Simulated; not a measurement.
What does this script print? It uses an electronic-structure code, Python API.

`c3h3is.py`:
```python
# -*- coding: utf-8 -*-
import itertools

import dft as az
from ase.data import atomic_numbers, covalent_radii
import numpy as np

BASIS_SET = "def2-SVP"
FUNCTIONAL = "pbe0"

geometry_ang = [
    ("C", (0.2977, 1.2276, 0.8614)),
    ("C", (0.04, 0.3347, -0.0307)),
    ("C", (-0.1945, -0.5962, -0.9215)),
    ("S", (-0.3054, -2.2182, -0.412)),
    ("I", (-0.2253, -0.1468, -2.8951)),
    ("H", (1.2565, 1.5516, 1.1505)),
    ("H", (-0.5553, 1.8224, 1.2831)),
    ("H", (-0.2215, -2.0323, 0.9085)),
]
mol = az.Crystal.molecule()
for symbol, xyz in geometry_ang:
    mol = mol.atom(symbol, xyz)

job = (
    mol.calculation()
    .basis(gaussian=BASIS_SET)
    .functional(FUNCTIONAL)
)
symbols = [site.symbol for site in mol.cartesian_sites]
start = np.array([site.position_ang for site in mol.cartesian_sites], dtype=float)
def progress(event):
    if event["event"] == "relax_step":
        row = event["data"]
        print(f"step {row['step']:3d}  E = {row['lagrangian_ev']:.6f} eV  largest force component {row['allowed_force_max_ev_ang']:.4f} eV/A")


rep = job.relax(force_tolerance=0.01).session().plan().execute(on_event=progress).report
end = np.array(rep["positions_ang"])

print("reference energy %16.6f eV" % rep["reference_energy_ev"])
print("total energy     %16.6f eV" % rep["free_energy_ev"])
print("occupied orbitals outside the frozen core (up, down):", rep["n_occupied"], " frozen:", rep["n_frozen"], " virtual:", rep["n_virtual"])

radius = [covalent_radii[atomic_numbers[s]] for s in symbols]
span = lambda where, i, j: np.linalg.norm(where[i] - where[j])
bonded = [(i, j) for i, j in itertools.combinations(range(len(symbols)), 2) if min(span(start, i, j), span(end, i, j)) < 1.2 * (radius[i] + radius[j])]
print("pair        before    after (A)")
for i, j in bonded:
    print(f"{symbols[i]}{i}-{symbols[j]}{j}".ljust(10), f"{span(start, i, j):8.4f} {span(end, i, j):8.4f}")
with open("c3h3is_opt.xyz", "w") as handle:
    handle.write(f"{len(symbols)}\nrelaxed C3H3IS\n")
    handle.writelines(f"{s:2s} {x:11.6f} {y:11.6f} {z:11.6f}\n" for s, (x, y, z) in zip(symbols, end))
```

Output of `python c3h3is.py`:
```text
step   1  E = -22080.687649 eV  largest force component 2.4939 eV/A
step   2  E = -22080.698550 eV  largest force component 2.6864 eV/A
step   3  E = -22080.905306 eV  largest force component 0.8047 eV/A
step   4  E = -22080.880980 eV  largest force component 1.0537 eV/A
step   5  E = -22080.975788 eV  largest force component 0.4196 eV/A
step   6  E = -22080.996585 eV  largest force component 0.1730 eV/A
step   7  E = -22081.000504 eV  largest force component 0.0432 eV/A
step   8  E = -22081.002285 eV  largest force component 0.0165 eV/A
step   9  E = -22081.002403 eV  largest force component 0.0069 eV/A
reference energy    -22081.002428 eV
total energy        -22081.002428 eV
occupied orbitals outside the frozen core (up, down): [31, 31]  frozen: 0  virtual: [70, 70]
pair        before    after (A)
C0-C1        1.2882   1.3101
C0-H5        1.0525   1.0967
C0-H6        1.1222   1.0967
C1-C2        1.3096   1.3051
C2-S3        1.7038   1.7653
C2-I4        2.0244   2.1164
S3-H7        1.3362   1.3534
```

File `c3h3is_opt.xyz` afterwards:
```text
8
relaxed C3H3IS
C     0.278628    1.341258    0.863526
C     0.069768    0.373229    0.005794
C    -0.139411   -0.598132   -0.840396
S    -0.360656   -2.314635   -0.492651
I    -0.245961   -0.189394   -2.914244
H     1.293370    1.632290    1.160739
H    -0.553737    1.898492    1.310103
H    -0.249800   -2.200309    0.851330
```

Total energies depend on the basis set; only differences at equal settings carry meaning. The end point is the stationary point reached from this start; no frequency run checks that it is a minimum, and the basis set is modest. def2 sets replace the cores of elements past krypton by effective core potentials. Hardware and time: 62 s on 1 thread of Arm Neoverse V1 (shared host), peak memory 0.32 GiB.

(A comment or docstring line of the script was reworded after the run, the code is as it ran; lines on the test bed's own set-up are left out of the output.)
